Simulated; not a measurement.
# ZrGa: what a guessed cell relaxes into, part 3 of 3

Where does this trial cell of ZrGa go when cell and atoms are let free?

DFT PBE, scalar-relativistic, plane waves, PAW. Earlier steps stand in the parts before.

**4. Final relaxation**

The end of the coarse run is made exact in the group found at a tolerance of 0.06 Å and reduced to its primitive cell.

Input file input.yaml:

```yaml
crystal:
  lattice:
    - [0.0, 3.0581907789, 3.0581907789]
    - [3.0581907789, 0.0, 3.0581907789]
    - [3.0581907789, 3.0581907789, 0.0]
  atoms:
    - { symbol: Zr, position: [0.0, 0.0, 0.0] }
    - { symbol: Ga, position: [0.75, 0.75, 0.75] }
basis:
  ecutwfc: 420
kpoints:
  mp_grid: { grid: [16, 16, 16] }
hamiltonian:
  xc: pbe
scf:
  occupations: { method: gaussian, width: 0.1 }
output:
  forces: true
  stress: true
  eigenvalues: true
  write_density: true
  write_potential: true
  elf: true
  volumetric_format: npy
relax:
  adjacent_minimum: "off"
  f_tol: 0.01
  max_steps: 80
  cell: { stress_tol: 0.05 }
```

Launch:

```console
$ dft run input.yaml --threads 1 --pin off --max-ram 2048MiB --backend cpu --events-out ev --progress --plain --runs-dir out
```

Output, cut to the lines that bear on the results:

```text
Warning: RAYON_NUM_THREADS=1 ignored (pool sized by the plan → 1); use --threads N
[...]
Pseudopotentials: kind: paw
Pseudopotential: Zr, paw, valence charge 12, recommended cutoff 420 eV (normal), Zr.paw
Pseudopotential: Ga, paw, valence charge 13, recommended cutoff 420 eV (normal), Ga.paw
Functional definition: PBE
[...]
Crystal: 2 atoms, lattice volume = 57.204 Å³
[...]
--- Relaxed structure (1 steps of the walk, 1 accepted, 1 SCFs on fresh bases) ---
  F+E_penalty+E_count = -7965.27228543 eV   max|allowed force component| = 1.446e-16 eV/Å   (the final SCF, on the basis selected at the relaxed cell)
  cell:  # Å, volume = 57.2036 Å³
    - [0.0, 3.0581907789, 3.0581907789]
    - [3.0581907789, 0.0, 3.0581907789]
    - [3.0581907789, 3.0581907789, 0.0]
  atoms:
    - { symbol: Zr, position: [0.0, 0.0, 0.0] }
    - { symbol: Ga, position: [0.7499999999999999, 0.7499999999999999, 0.7499999999999999] }
```

Run time: 54 s. Hardware: 1 thread of Arm Neoverse N1, shared host; peak memory 0.46 GiB.

The steps of the relaxation:

```csv
step,energy from step 1 (eV/cell),largest force component (eV/Å),pressure (GPa),volume (Å³)
1,0.0000,0.0000,0.04,57.20
2,0.0000,0.0000,0.04,57.20
```

Step 1 is the start. Step 2 repeats the geometry before it on a plane-wave basis chosen anew for that cell, so its energy need not be comparable with the rows above.

Lengths and angles in the start's conventional setting:

|  | before | after | change |
| --- | --- | --- | --- |
| a (Å) | 6.116 | 6.116 | 0.0 % |
| b (Å) | 6.116 | 6.116 | 0.0 % |
| c (Å) | 6.116 | 6.116 | 0.0 % |
| volume (Å³/atom) | 28.60 | 28.60 | 0.0 % |
| shortest distance (Å) | 2.648 | 2.648 | 0.0 % |
| space group (0.01 Å) | F-43m | F-43m | same |

The run keeps the 24 symmetry operations of the start, so it could not have lowered the symmetry.

Axes a, b and c in the maps are those of this run's conventional cell (a, b, c = 6.116, 6.116, 6.116 Å).

Density in a lattice plane of the grid's cell (edges 6.12 and 6.12 Å, at 0.000 of the third edge), which holds Zr.

Values in e/Å³, 12 rows by 12 columns:
```
3.52 2.09 0.32 0.10 0.06 0.04 0.03 0.04 0.06 0.10 0.32 2.09
0.51 0.32 0.16 0.12 0.08 0.06 0.05 0.06 0.08 0.12 0.16 0.32
0.09 0.10 0.12 0.13 0.12 0.10 0.08 0.10 0.12 0.13 0.12 0.10
0.05 0.06 0.08 0.12 0.16 0.32 0.51 0.32 0.16 0.12 0.08 0.06
0.03 0.04 0.06 0.10 0.32 2.09 3.52 2.09 0.32 0.10 0.06 0.04
0.03 0.03 0.05 0.09 0.51 3.52 2.71 3.52 0.51 0.08 0.05 0.03
0.03 0.04 0.06 0.10 0.32 2.09 3.52 2.09 0.32 0.10 0.06 0.04
0.05 0.06 0.08 0.12 0.16 0.32 0.51 0.32 0.16 0.12 0.08 0.06
0.08 0.10 0.12 0.13 0.12 0.10 0.09 0.10 0.12 0.13 0.12 0.10
0.51 0.32 0.16 0.12 0.08 0.06 0.05 0.06 0.08 0.12 0.16 0.32
3.52 2.09 0.32 0.10 0.06 0.04 0.03 0.04 0.06 0.10 0.32 2.09
2.71 3.52 0.51 0.08 0.05 0.03 0.03 0.03 0.05 0.09 0.51 3.52
```
Columns run along the first of these edges and rows up along the second, over one cell in 12 and 12 even steps from the bottom left corner. Atoms in the plane (fractional): Zr at (0.00, 0.00), Zr at (0.50, 0.50).

ELF in the same plane.

Ten even steps from '0' (0.00) to '9' (0.78):
```
589831122111111122113897
998522233321112333312589
553224555432123455542235
111246776431113467764211
012467776421012467776421
113467764211111246776431
123455542235553224555432
112333322589998521233321
111122113898579831122111
011111013994049931011111
111122113897589831122111
112333312589998522233321
123455542235553224555432
113467764211111246776431
012467776421012467776421
111246776431113467764211
553224555432123455542235
998521233321112333322589
579831122111111122113898
049931011111011111013994
```
Columns run along the first of these edges and rows up along the second, over one cell in 24 and 20 even steps from the bottom left corner. Atoms in the plane (fractional): Zr at (0.00, 0.00), Zr at (0.50, 0.50).

Both are smooth fields of the valence electrons: close to the nuclei they are not physical.

The highest ELF values outside the cores: 0.61 beside Ga, off the lines to its neighbours, 1.5 Å from Ga.

**5. Changed: scf.algorithm density_mixing**

input.yaml: that of step 4 with these lines changed.

```diff
@@ -16,14 +16,6 @@
   occupations: { method: gaussian, width: 0.1 }
+  algorithm: density_mixing
 output:
   forces: true
+  eigenvalues: true
   stress: true
-  eigenvalues: true
-  write_density: true
-  write_potential: true
-  elf: true
-  volumetric_format: npy
-relax:
-  adjacent_minimum: "off"
-  f_tol: 0.01
-  max_steps: 80
-  cell: { stress_tol: 0.05 }
```

Launch:

```console
$ dft run input.yaml --threads 1 --pin off --max-ram 2048MiB --backend cpu --events-out ev --progress --plain --runs-dir out
```

Output, cut to the lines that bear on the results:

```text
Warning: RAYON_NUM_THREADS=1 ignored (pool sized by the plan → 1); use --threads N
[...]
[... 4 set-up lines as earlier in the session ...]
[...]
Crystal: 2 atoms, lattice volume = 57.204 Å³
[...]
  atom   2  Ga     0.00000000    -0.00000000     0.00000000
[...]
--- Stress (GPa, compression-positive) ---
        0.037723      -0.000000      -0.000000
       -0.000000       0.037723       0.000000
       -0.000000       0.000000       0.037723
  P = ⅓ Tr σ = 0.0377 GPa (0.377 kbar)
--- Band table (eV; the first three rows and the last of 145) ---
  k-point 0: bands = ["-41.6487", "-19.6730", "-19.6730", "-19.6730", "-6.5698", "-6.5698", "-6.5698", "-6.5622", "-6.5622", "0.4297", "6.6703", "6.6703", "6.6703", "8.9881", "8.9881", "12.1567", "15.1510"]
[...]
```

Run time: 20 s. Hardware: 1 thread of Arm Neoverse N1, shared host; peak memory 0.44 GiB.

| run | ending | energy change | pressure (GPa) | gap (eV) | force (eV/Å) | cycles | time |
| --- | --- | --- | --- | --- | --- | --- | --- |
| step 4 | converged | 0 | 0.0 | 0.00 | 0.00 | - | 54 s |
| variant | converged | 0.0 meV/atom | 0.0 | 0.00 | 0.00 | 7 | 20 s |


**6. Results**

The summary covers parts 1 to 3. Changes of volume or cell count from the first structure of part 1.

```
                              quantity                                                                      value
symmetry at the end (tolerance 0.05 Å)                                                space group F-43m (No. 216)
                     conventional cell  a = 6.116 Å, b = 6.116 Å, c = 6.116 Å, α = 90.00°, β = 90.00°, γ = 90.00°
                                volume                                                              28.60 Å³/atom
              energy over the elements                                                              +0.79 eV/atom
                       gap on the mesh                                                               none (metal)
```

In words: The space group F-43m (No. 216) is kept, and the volume per atom grows by 37.1 % from the first guess. The formation energy is positive, so the separate elements lie lower. No finished test with a distortion of lower symmetry is shown, so the end may be a saddle point.
